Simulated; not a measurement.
# MgCd3F8: the cell at several levels of theory, part 2 of 3

The system is MgCd3F8 (fluorite host), a generated structure that needn't be the ground state.

Plane waves. Earlier steps stand in the parts before.

## Step 3: Relaxation with r2SCAN

The cell of step 2 is the starting point.

Input file input.yaml:

```yaml
crystal:
  lattice:
    - [3.7547565101, -5.3821585864, 0.0]
    - [3.7547565101, 5.3821585864, 0.0]
    - [0.0, 0.0, 3.8390738477]
  atoms:
    - { symbol: Mg, position: [0.0, 0.0, 0.0] }
    - { symbol: F, position: [0.3752089869, 0.6247910131, 0.5] }
    - { symbol: F, position: [0.1164829865, 0.8835170135, 0.5] }
    - { symbol: Cd, position: [0.5, 0.0, 0.5] }
    - { symbol: F, position: [0.8857053302, 0.6453477758, 0.0] }
    - { symbol: F, position: [0.6453477758, 0.8857053302, 0.0] }
    - { symbol: Cd, position: [0.0, 0.5, 0.5] }
    - { symbol: F, position: [0.3546522242, 0.1142946698, 0.0] }
    - { symbol: F, position: [0.1142946698, 0.3546522242, 0.0] }
    - { symbol: Cd, position: [0.5, 0.5, 0.0] }
    - { symbol: F, position: [0.8835170135, 0.1164829865, 0.5] }
    - { symbol: F, position: [0.6247910131, 0.3752089869, 0.5] }
kpoints:
  mp_grid: { grid: [4, 4, 6] }
hamiltonian:
  xc: r2scan
scf:
  occupations: { method: fermi_dirac, width: 0.02 }
relax:
  f_tol: 0.005
  cell: {}
```

Log:

```text
Engine: dft, x86_64-unknown-linux-gnu
Pseudopotentials: kind: paw
Pseudopotential: Mg, paw, valence charge 10, recommended cutoff 500 eV (meta_gga), Mg.paw
Pseudopotential: F, paw, valence charge 7, recommended cutoff 500 eV (meta_gga), F.paw
Pseudopotential: Cd, paw, valence charge 20, recommended cutoff 500 eV (meta_gga), Cd.paw
Functional definition: r2SCAN
  parameter k0 = 0.174
  parameter k1 = 0.065
  parameter a1 = 4.9479
  exchange = r2scan_x(k0 = k0, k1 = k1, a1 = a1)
  correlation = r2scan_c
Crystal: 12 atoms, lattice volume = 155.165 Å³
Basis set: ecut = 500 eV, 3919 PW (Γ), exchange–correlation on 192×192×120 points (64 copies of the dense FFT grid, shifted against one another)
Bands: 76, of which v1, the nominal top of the filled ones, is band 63 counted from 1 (62 counted from 0)
Symmetry: 8 space group operations
Space group: Cmmm (ITA 65), of the structure as read, at distance tolerance 5.4e-5 Å
k-points: 28 of 96
Non-local potential: Mg, projectors of the file, l = 0: 3, l = 1: 2, l = 2: 1
Non-local potential: F, projectors of the file, l = 0: 2, l = 1: 2, l = 2: 1
Non-local potential: Cd, projectors of the file, l = 0: 3, l = 1: 2, l = 2: 2, l = 3: 1
PAW form: soft (Blöchl's): semilocal exchange-correlation on the pseudo side does not see the compensation charge
PAW frozen core: Mg, regenerated for the run's functional (the file was generated under x = pbe(κ = 0.804, μ = 0.2195149727645171), c = pbe(β = 0.06672455060314922))
PAW frozen core: F, regenerated for the run's functional (the file was generated under x = pbe(κ = 0.804, μ = 0.2195149727645171), c = pbe(β = 0.06672455060314922))
PAW frozen core: Cd, regenerated for the run's functional (the file was generated under x = pbe(κ = 0.804, μ = 0.2195149727645171), c = pbe(β = 0.06672455060314922))
PAW one-centre angular grid: Mg, 302 points (default); XC on 224 Gauss nodes
PAW one-centre angular grid: F, 302 points (default); XC on 160 Gauss nodes
PAW one-centre angular grid: Cd, 590 points (default); XC on 160 Gauss nodes
Initial density: superposition of atomic densities (neutral atoms: chi_scale 0, normalization atom), corrected by the library's trained network
Initial wavefunctions: pseudopotential atomic-orbital guess
Functional: x = r2scan, c = r2scan; τ floored in thin density (d = 2e-4 eV/Å³)
SCF iter   1: F=—  HF=-33218.768979 eV  |F-HF|=—  |Δ(HF+E_count)|=         —  Δρ=1.06e-2  dr2=1.36e-1  dr2_τ=2.81e-1  ethr=1.77e-3  ⟨swp⟩=6.1  Hψ=7498  notcnv=0  defer=9
preconditioner: auto → Resta (q_TF=auto, 2.635 Å⁻¹)  ε∞=3.8  [insulator: Δε(μ)=3.949 eV  Ē_g=17.326 eV  σ=0.020 eV  W_gap=1.00  n_scr=56 (ndim 8)  ℏωp=28.9 eV  f_vac=0.132  D(μ)=0.00/eV (n_scr^D=0)  ε∞_Penn≈3.8]
SCF iter   2: F=—  HF=-33218.900400 eV  |F-HF|=—  |Δ(HF+E_count)|=   1.31e-1  Δρ=4.93e-3  dr2=1.75e-2  dr2_τ=4.48e-3  ethr=1.08e-4  ⟨swp⟩=3.0  Hψ=4079  notcnv=0  defer=168
SCF iter   3: F=—  HF=-33218.902302 eV  |F-HF|=—  |Δ(HF+E_count)|=   1.90e-3  Δρ=1.85e-3  dr2=3.24e-3  dr2_τ=5.28e-4  ethr=1.39e-5  ⟨swp⟩=2.0  Hψ=2157  notcnv=0  defer=84
automatic band count: iteration 3 solves 73 bands in place of 76: the levels show a gap, and the empty bands left out lie too high to hold charge; the band table lists the bands solved (type scf.n_extra_bands for more)
SCF iter   4: F=—  HF=-33218.902976 eV  |F-HF|=—  |Δ(HF+E_count)|=   6.74e-4  Δρ=2.97e-4  dr2=6.92e-5  dr2_τ=1.49e-5  ethr=2.57e-6  ⟨swp⟩=2.5  Hψ=3282  notcnv=0  defer=84
SCF iter   5: F=—  HF=-33218.903100 eV  |F-HF|=—  |Δ(HF+E_count)|=   1.24e-4  Δρ=9.39e-5  dr2=8.11e-6  dr2_τ=1.47e-6  ethr=5.49e-8  ⟨swp⟩=2.0  Hψ=3287  notcnv=0  defer=84
SCF iter   6: F=—  HF=-33218.903106 eV  |F-HF|=—  |Δ(HF+E_count)|=   6.00e-6  Δρ=5.50e-5  dr2=2.88e-6  dr2_τ=3.00e-7  ethr=6.43e-9  ⟨swp⟩=2.0  Hψ=3276  notcnv=0  defer=84
SCF iter   7: F=-33218.903105 eV  HF=-33218.903105 eV  |F-HF|=9.14e-8  |Δ(HF+E_count)|=   4.43e-7  Δρ=8.43e-6  dr2=6.85e-8  dr2_τ=1.36e-8  ethr=7.94e-11  ⟨swp⟩=3.0  Hψ=8473  notcnv=0
SCF 1 converged in 7 iterations: F = -33218.903105 eV  dr2 = 6.85e-8
relax step   1: F+E_penalty+E_count = -33218.90310544 eV  Δ(F+E_penalty+E_count) = +0.000e0 eV  max|allowed force component| = 8.746e-2 eV/Å  Δτ_max = 0.0000 Å  P = -5.056 GPa  Ω = 155.165 Å³  (7 SCF iters, dr2 threshold 1.00e-7 eV, accepted)
Crystal: 12 atoms, lattice volume = 148.126 Å³
Basis set: ecut = 500 eV, 3787 PW (Γ), exchange–correlation on 192×192×120 points (64 copies of the dense FFT grid, shifted against one another)
Initial density: handed on by an earlier stage of this run
Initial wavefunctions: those handed on with the density
iter 1 solved again at ethr=5.79e-5 eV; its pass at ethr=3.10e-3 eV (dr2=7.30e-2 eV) is discarded
SCF iter   1: F=—  HF=-33218.881052 eV  |F-HF|=—  |Δ(HF+E_count)|=         —  Δρ=5.95e-3  dr2=7.23e-2  dr2_τ=3.82e-1  ethr=5.79e-5  ⟨swp⟩=2.3  Hψ=8620  notcnv=0
automatic band count: iteration 1 solves 73 bands in place of 76: the levels show a gap, and the empty bands left out lie too high to hold charge; the band table lists the bands solved (type scf.n_extra_bands for more)
preconditioner: auto → Resta (q_TF=auto, 2.656 Å⁻¹)  ε∞=4.1  [insulator: Δε(μ)=3.950 eV  Ē_g=16.702 eV  σ=0.020 eV  W_gap=1.00  n_scr=48 (ndim 8)  ℏωp=29.6 eV  f_vac=0.122  D(μ)=0.00/eV (n_scr^D=0)  ε∞_Penn≈4.1]
SCF iter   2: F=—  HF=-33219.032257 eV  |F-HF|=—  |Δ(HF+E_count)|=   1.51e-1  Δρ=3.20e-3  dr2=1.60e-2  dr2_τ=1.01e-3  ethr=5.74e-5  ⟨swp⟩=3.0  Hψ=3898  notcnv=0
SCF iter   3: F=—  HF=-33219.026560 eV  |F-HF|=—  |Δ(HF+E_count)|=   5.70e-3  Δρ=1.47e-3  dr2=2.88e-3  dr2_τ=2.48e-4  ethr=1.27e-5  ⟨swp⟩=2.0  Hψ=3639  notcnv=0  defer=84
SCF iter   4: F=—  HF=-33219.027140 eV  |F-HF|=—  |Δ(HF+E_count)|=   5.79e-4  Δρ=4.65e-4  dr2=3.49e-4  dr2_τ=3.69e-5  ethr=2.28e-6  ⟨swp⟩=2.2  Hψ=2774  notcnv=0  defer=84
SCF iter   5: F=—  HF=-33219.027972 eV  |F-HF|=—  |Δ(HF+E_count)|=   8.32e-4  Δρ=1.20e-4  dr2=2.00e-5  dr2_τ=1.71e-6  ethr=2.77e-7  ⟨swp⟩=2.4  Hψ=3761  notcnv=0  defer=84
SCF iter   6: F=—  HF=-33219.027987 eV  |F-HF|=—  |Δ(HF+E_count)|=   1.52e-5  Δρ=6.00e-5  dr2=3.66e-6  dr2_τ=3.11e-7  ethr=1.59e-8  ⟨swp⟩=2.0  Hψ=3198  notcnv=0  defer=84
SCF iter   7: F=-33219.027987 eV  HF=-33219.027987 eV  |F-HF|=1.46e-7  |Δ(HF+E_count)|=   4.50e-7  Δρ=2.67e-5  dr2=6.97e-7  dr2_τ=6.97e-8  ethr=9.52e-10  ⟨swp⟩=4.0  Hψ=6912  notcnv=0
SCF 2 converged in 7 iterations: F = -33219.027987 eV  dr2 = 6.97e-7
relax step   2: F+E_penalty+E_count = -33219.02798730 eV  Δ(F+E_penalty+E_count) = -1.249e-1 eV  max|allowed force component| = 1.633e-1 eV/Å  Δτ_max = 0.0187 Å  P = -0.231 GPa  Ω = 148.126 Å³  energy of the carried Pulay correction = +6.899e-3 eV  (7 SCF iters, dr2 threshold 1.20e-6 eV, accepted)
Crystal: 12 atoms, lattice volume = 147.640 Å³
Basis set: ecut = 500 eV, 3763 PW (Γ), exchange–correlation on 192×192×120 points (64 copies of the dense FFT grid, shifted against one another)
iter 1 solved again at ethr=2.51e-6 eV; its pass at ethr=3.10e-3 eV (dr2=3.16e-3 eV) is discarded
SCF iter   1: F=—  HF=-33219.023035 eV  |F-HF|=—  |Δ(HF+E_count)|=         —  Δρ=2.09e-3  dr2=3.00e-3  dr2_τ=8.16e-2  ethr=2.51e-6  ⟨swp⟩=2.8  Hψ=8157  notcnv=0
automatic band count: iteration 1 solves 73 bands in place of 76: the levels show a gap, and the empty bands left out lie too high to hold charge; the band table lists the bands solved (type scf.n_extra_bands for more)
preconditioner: auto → Resta (q_TF=auto, 2.657 Å⁻¹)  ε∞=4.2  [insulator: Δε(μ)=3.995 eV  Ē_g=16.655 eV  σ=0.020 eV  W_gap=1.00  n_scr=48 (ndim 8)  ℏωp=29.6 eV  f_vac=0.127  D(μ)=0.00/eV (n_scr^D=0)  ε∞_Penn≈4.2]
SCF iter   2: F=—  HF=-33219.034669 eV  |F-HF|=—  |Δ(HF+E_count)|=   1.16e-2  Δρ=8.33e-4  dr2=4.63e-4  dr2_τ=8.87e-5  ethr=2.38e-6  ⟨swp⟩=2.1  Hψ=3726  notcnv=0
SCF iter   3: F=—  HF=-33219.035422 eV  |F-HF|=—  |Δ(HF+E_count)|=   7.53e-4  Δρ=3.22e-4  dr2=8.23e-5  dr2_τ=1.40e-5  ethr=3.67e-7  ⟨swp⟩=2.0  Hψ=3351  notcnv=0
SCF iter   4: F=—  HF=-33219.035415 eV  |F-HF|=—  |Δ(HF+E_count)|=   6.52e-6  Δρ=1.04e-4  dr2=1.18e-5  dr2_τ=9.21e-7  ethr=6.53e-8  ⟨swp⟩=2.0  Hψ=3189  notcnv=0
SCF iter   5: F=-33219.035415 eV  HF=-33219.035416 eV  |F-HF|=2.95e-7  |Δ(HF+E_count)|=   2.81e-7  Δρ=2.96e-5  dr2=1.17e-6  dr2_τ=9.80e-8  ethr=9.52e-10  ⟨swp⟩=3.0  Hψ=7700  notcnv=0
SCF 3 converged in 5 iterations: F = -33219.035415 eV  dr2 = 1.17e-6
relax step   3: F+E_penalty+E_count = -33219.03541547 eV  Δ(F+E_penalty+E_count) = -7.428e-3 eV  max|allowed force component| = 1.967e-2 eV/Å  Δτ_max = 0.0160 Å  P = -0.003 GPa  Ω = 147.640 Å³  energy of the carried Pulay correction = +7.392e-3 eV  (5 SCF iters, dr2 threshold 1.20e-6 eV, accepted)
[... 11 lines left out ...]
relax step   4: F+E_penalty+E_count = -33219.03563125 eV  Δ(F+E_penalty+E_count) = -2.158e-4 eV  max|allowed force component| = 8.974e-3 eV/Å  Δτ_max = 0.0028 Å  P = -0.000 GPa  Ω = 147.626 Å³  energy of the carried Pulay correction = +7.407e-3 eV  (6 SCF iters, dr2 threshold 2.42e-8 eV, accepted)
[... 10 lines left out ...]
relax step   5: F+E_penalty+E_count = -33219.03568572 eV  Δ(F+E_penalty+E_count) = -5.447e-5 eV  max|allowed force component| = 8.829e-4 eV/Å  Δτ_max = 0.0004 Å  P = +0.001 GPa  Ω = 147.619 Å³  energy of the carried Pulay correction = +7.414e-3 eV  (5 SCF iters, dr2 threshold 8.98e-9 eV, accepted)
Initial wavefunctions: pseudopotential atomic-orbital guess (no wavefunctions were taken with the density)
iter 1 solved again at ethr=1.36e-7 eV; its pass at ethr=3.10e-3 eV (dr2=1.71e-4 eV) is discarded
SCF iter   1: F=—  HF=-33219.025645 eV  |F-HF|=—  |Δ(HF+E_count)|=         —  Δρ=2.44e-4  dr2=9.02e-6  dr2_τ=4.27e-5  ethr=1.36e-7  ⟨swp⟩=3.0  Hψ=13358  notcnv=0
preconditioner: auto → Resta (q_TF=auto, 2.657 Å⁻¹)  ε∞=3.8  [insulator: Δε(μ)=3.995 eV  Ē_g=17.612 eV  σ=0.020 eV  W_gap=1.00  n_scr=48 (ndim 8)  ℏωp=29.6 eV  f_vac=0.127  D(μ)=0.00/eV (n_scr^D=0)  ε∞_Penn≈3.8]
SCF iter   2: F=—  HF=-33219.027602 eV  |F-HF|=—  |Δ(HF+E_count)|=   1.96e-3  Δρ=1.24e-4  dr2=2.56e-6  dr2_τ=4.17e-6  ethr=7.16e-9  ⟨swp⟩=2.6  Hψ=3365  notcnv=0
SCF iter   3: F=—  HF=-33219.027606 eV  |F-HF|=—  |Δ(HF+E_count)|=   4.38e-6  Δρ=2.59e-5  dr2=2.75e-7  dr2_τ=1.42e-7  ethr=2.03e-9  ⟨swp⟩=2.0  Hψ=3444  notcnv=0
SCF iter   4: F=—  HF=-33219.027606 eV  |F-HF|=—  |Δ(HF+E_count)|=   2.63e-8  Δρ=2.64e-6  dr2=2.52e-9  dr2_τ=2.46e-9  ethr=2.18e-10  ⟨swp⟩=2.0  Hψ=3444  notcnv=0
SCF iter   5: F=—  HF=-33219.027606 eV  |F-HF|=—  |Δ(HF+E_count)|=   1.59e-9  Δρ=6.29e-7  dr2=1.99e-10  dr2_τ=8.31e-11  ethr=2.00e-12  ⟨swp⟩=2.0  Hψ=3444  notcnv=0
SCF iter   6: F=-33219.027606 eV  HF=-33219.027606 eV  |F-HF|=5.82e-11  |Δ(HF+E_count)|=  3.06e-10  Δρ=2.76e-7  dr2=6.68e-11  dr2_τ=7.08e-12  ethr=1.00e-12  ⟨swp⟩=4.0  Hψ=7047  notcnv=0
SCF 6 converged in 6 iterations: F = -33219.027606 eV  dr2 = 6.68e-11
relax step   6: F+E_penalty+E_count = -33219.02760602 eV  Δ(F+E_penalty+E_count) = +8.080e-3 eV  max|allowed force component| = 8.459e-4 eV/Å  Δτ_max = 0.0000 Å  P = +0.028 GPa  Ω = 147.619 Å³  stress off target by 3.32e-2 GPa  SCF on the basis re-selected at this cell (its energy is not comparable with the rows above)  (6 SCF iters)
basis re-selected at this cell: Δ(F+E_penalty+E_count) = +8.080e-3 eV, ΔP = +0.027 GPa vs the last step (what re-selecting the basis moved, of the pressure what is left beyond the Pulay correction that the steps carried, after the strain that the cell walked since its last selection, with what the two solves' SCF thresholds leave and, on support functions, any second-order correction that the steps lacked; it is no measure of the basis error at this ecutwfc). This SCF's stress stands 3.32e-2 GPa from its target on what of the cell is left free (relax.cell.stress_tol is 5.00e-2 GPa) and its largest allowed force component is 8.46e-4 eV/Å (relax.f_tol is 5.00e-3 eV/Å): within both
SCF converged after 6 iterations
Free energy (F): -33219.027606 eV
Harris-Foulkes:  -33219.027606 eV  (|F-HF|=5.82e-11)
Internal energy: -33219.027606 eV  (E = F + TS)
E sigma→0 (E₀):  -33219.027606 eV
Fermi energy:    7.676630 eV
--- Per-component energies (eV) ---
  E_band       = -1974.874177
  E_kinetic    = 3264.308929
  E_local      = -15337.814853  (includes V_loc(G=0)·N_el)
  E_nonlocal   = 793.552968
  E_hartree    = 6595.371349
  E_xc         = -1166.063580
  E_vxc        = -1703.672423  (∫ρ·V_xc dr)
  E_paw        = -14251.413928  (= ΣΔE_a)
  E_vpaw       = -2302.619417  (= ΣTr[D̂ρ^β])
  E_aug_tail   = 0.008350  (compensation charges beyond the density's cutoff)
  E_vtau       = 120.619507  (kinetic-family band-sum trace: ∫τ·v_τ [+ j·A + Jᵃ·Aᵃ] dr)
  E_ewald      = -13115.005189
  E_core_change = -1.971652  (= ΣΔE_core)
  E_smearing   = -0.000000  (= −TS)
  E_closure    = 0.000000  (closes the sum)
  Σ components = -33219.027606   (vs F -33219.027606, Δ=0.00e0)
--- Forces (eV/Å), atoms counted from 1 ---
  atom   1  Mg    -0.00000000     0.00000000     0.00000000
  atom   2  F     -0.00000000     0.00070730    -0.00000000
  atom   3  F      0.00000000     0.00084595     0.00000000
  atom   4  Cd    -0.00000000     0.00000000     0.00000000
  atom   5  F     -0.00069835    -0.00047172    -0.00000000
  atom   6  F     -0.00069835     0.00047172     0.00000000
  atom   7  Cd     0.00000000     0.00000000     0.00000000
  atom   8  F      0.00069835    -0.00047172    -0.00000000
  atom   9  F      0.00069835     0.00047172     0.00000000
  atom  10  Cd     0.00000000    -0.00000000     0.00000000
  atom  11  F     -0.00000000    -0.00084595    -0.00000000
  atom  12  F      0.00000000    -0.00070730     0.00000000
  max |Σ_I F_I| component: 3.25e-19 eV/Å
--- Stress (GPa, compression-positive) ---
        0.033222       0.000000       0.000000
        0.000000       0.028923       0.000000
        0.000000       0.000000       0.022622
  P = ⅓ Tr σ = 0.0283 GPa (0.283 kbar)
--- Band table (eV; the first three rows and the last of 28) ---
  k-point 0: bands = ["-95.6764", "-95.4663", "-95.4662", "-69.0882", "-55.8969", "-55.8824", "-55.8699", "-55.6863", "-55.6848", "-55.6829", "-55.6828", "-55.6522", "-55.6515", "-34.1939", "-34.1892", "-34.1863", "-16.7644", "-16.3866", "-16.2475", "-16.0125", "-15.9686", "-15.9092", "-15.5624", "-15.2011", "-0.3590", "-0.3487", "-0.2335", "0.0500", "0.1883", "0.3803", "0.3961", "0.5732", "0.8065", "0.9165", "0.9517", "0.9932", "1.0819", "1.1374", "1.2205", "2.1410", "2.2745", "2.2771", "2.6769", "2.7716", "3.0659", "3.0756", "3.3566", "3.4024", "3.4911", "3.6380", "4.1106", "4.3089", "4.3098", "4.5054", "4.5297", "4.6815", "4.7681", "4.7887", "4.8834", "4.9949", "5.1199", "5.3796", "5.4596", "9.6725", "13.6834", "13.9874", "14.9933", "15.8126", "16.7112", "17.0365", "17.7653", "19.2472", "19.5601", "19.6993", "20.8724", "21.1863"]
  k-point 1: bands = ["-95.6764", "-95.4663", "-95.4662", "-69.0882", "-55.8969", "-55.8828", "-55.8698", "-55.6863", "-55.6848", "-55.6832", "-55.6831", "-55.6522", "-55.6515", "-34.1937", "-34.1902", "-34.1862", "-16.7169", "-16.3776", "-16.2334", "-16.0154", "-15.9547", "-15.8911", "-15.5958", "-15.2438", "-0.2622", "-0.1951", "-0.1610", "0.1566", "0.2289", "0.4636", "0.4801", "0.5538", "0.7618", "0.8612", "0.9166", "0.9351", "1.0012", "1.0635", "1.1190", "1.9220", "2.3323", "2.3638", "2.4877", "2.6358", "3.0789", "3.1028", "3.2962", "3.3682", "3.5604", "3.7471", "4.0636", "4.0860", "4.2763", "4.4454", "4.5702", "4.6398", "4.6828", "4.7927", "5.0028", "5.0195", "5.0540", "5.2173", "5.4589", "10.2824", "13.8569", "14.1063", "15.3366", "16.1222", "16.9436", "17.1854", "17.6037", "18.5969", "19.7396", "19.9750", "20.1999", "20.5546"]
  k-point 2: bands = ["-95.6764", "-95.4663", "-95.4662", "-69.0882", "-55.8968", "-55.8836", "-55.8698", "-55.6863", "-55.6848", "-55.6840", "-55.6839", "-55.6521", "-55.6514", "-34.1933", "-34.1923", "-34.1861", "-16.6109", "-16.3606", "-16.2044", "-16.0212", "-15.9268", "-15.8418", "-15.6743", "-15.3414", "-0.0606", "0.0243", "0.1385", "0.2470", "0.3037", "0.5557", "0.5925", "0.6230", "0.7049", "0.8157", "0.8703", "0.8763", "0.8886", "0.9803", "0.9919", "1.6843", "2.0655", "2.0880", "2.6056", "2.8902", "2.9385", "2.9833", "3.1085", "3.3998", "3.6037", "3.6522", "3.8511", "3.9365", "3.9376", "4.1145", "4.2110", "4.5886", "4.9182", "4.9827", "5.0339", "5.0534", "5.0609", "5.1700", "5.5680", "11.6721", "14.1403", "14.2964", "16.2027", "16.2387", "16.9216", "17.3374", "18.0250", "18.3505", "18.6994", "19.3934", "19.8296", "20.1247"]
  k-point 27: bands = ["-95.6764", "-95.4663", "-95.4662", "-69.0882", "-55.8967", "-55.8840", "-55.8698", "-55.6862", "-55.6847", "-55.6844", "-55.6843", "-55.6521", "-55.6514", "-34.1934", "-34.1931", "-34.1861", "-16.4990", "-16.4043", "-16.1250", "-16.0864", "-15.9167", "-15.8055", "-15.6899", "-15.4367", "-0.1656", "-0.0892", "0.0783", "0.2398", "0.2999", "0.3232", "0.8237", "0.8521", "0.8766", "0.9489", "1.0632", "1.0906", "1.1224", "1.1296", "1.2291", "2.1097", "2.1882", "2.2128", "2.2417", "2.3240", "2.3592", "2.7374", "2.8476", "3.1361", "3.1408", "3.4905", "3.4975", "3.5040", "3.6570", "4.3985", "4.4601", "4.8876", "4.9430", "5.1092", "5.1477", "5.1548", "5.2891", "5.4294", "5.5226", "13.5861", "13.7860", "14.4331", "15.0851", "15.4516", "16.3982", "16.8733", "17.4786", "17.9308", "17.9630", "20.8029", "20.8927", "21.1794"]
--- Relaxed structure (5 steps of the walk, 5 accepted, 1 SCFs on fresh bases) ---
  F+E_penalty+E_count = -33219.02760602 eV   max|allowed force component| = 8.459e-4 eV/Å   (the final SCF, on the basis selected at the relaxed cell)
  cell:  # Å, volume = 147.6189 Å³
    - [3.6999072627816463, -5.294712566707285, 6.9186436944856765e-18]
    - [3.6999072627816463, 5.294712566707285, 6.918643694485675e-18]
    - [7.074009725426128e-18, -5.8477792720144865e-34, 3.7677207671375017]
  atoms:
    - { symbol: Mg, position: [5.685220571937954e-20, -4.7227061633745643e-20, 1.6330249047283864e-35] }
    - { symbol: F, position: [0.375192541850774, 0.6248074581492259, 0.5] }
    - { symbol: F, position: [0.11637902637371195, 0.8836209736262879, 0.5] }
    - { symbol: Cd, position: [0.49999999999999994, -4.779856103817437e-19, 0.5] }
    - { symbol: F, position: [0.8854154592255163, 0.6447637673767892, 4.7444628193579933e-20] }
    - { symbol: F, position: [0.6447637673767892, 0.8854154592255163, 4.7444628193579933e-20] }
    - { symbol: Cd, position: [-4.779856103817437e-19, 0.49999999999999994, 0.5] }
    - { symbol: F, position: [0.35523623262321075, 0.11458454077448367, -4.744462819358003e-20] }
    - { symbol: F, position: [0.11458454077448367, 0.35523623262321075, -4.744462819358003e-20] }
    - { symbol: Cd, position: [0.49999999999999994, 0.49999999999999994, 0.0] }
    - { symbol: F, position: [0.8836209736262879, 0.11637902637371195, 0.5] }
    - { symbol: F, position: [0.6248074581492259, 0.375192541850774, 0.5] }
```

Wall time 7.5 s (1 × NVIDIA H100 80GB HBM3 with 2 threads of AMD EPYC 7R13 (Zen 3), shared host); peak host memory 1.3 GiB.

The path of the relaxation:

| step | energy change (meV/atom) | largest force (eV/Å) | pressure (GPa) | volume (Å³/atom) |
| --- | --- | --- | --- | --- |
| 1 | 0.0 | 0.0875 | -5.06 | 12.930 |
| 2 | -10.4 | 0.1633 | -0.23 | 12.344 |
| 3 | -11.0 | 0.0197 | 0.00 | 12.303 |
| 4 | -11.0 | 0.0090 | 0.00 | 12.302 |
| 5 | -11.0 | 0.0009 | 0.00 | 12.302 |
| 6 | -10.4 | 0.0008 | 0.03 | 12.302 |

Step 6 solves the same cell on a plane-wave basis chosen anew, so the energy can jump there without a move.

The table lists every geometry solved, with passes on a fresh basis, whose energies don't compare exactly with the rows above.

```
                       before   after   change
                a (Å)   7.510   7.400  -1.46 %
                b (Å)  10.764  10.589  -1.62 %
                c (Å)   3.839   3.768  -1.86 %
     volume (Å³/atom)  12.930  12.302  -4.86 %
shortest distance (Å)   2.185   2.155  -1.36 %
          space group    Cmmm    Cmmm     same
```

(Part 2 of 3 ends here.)
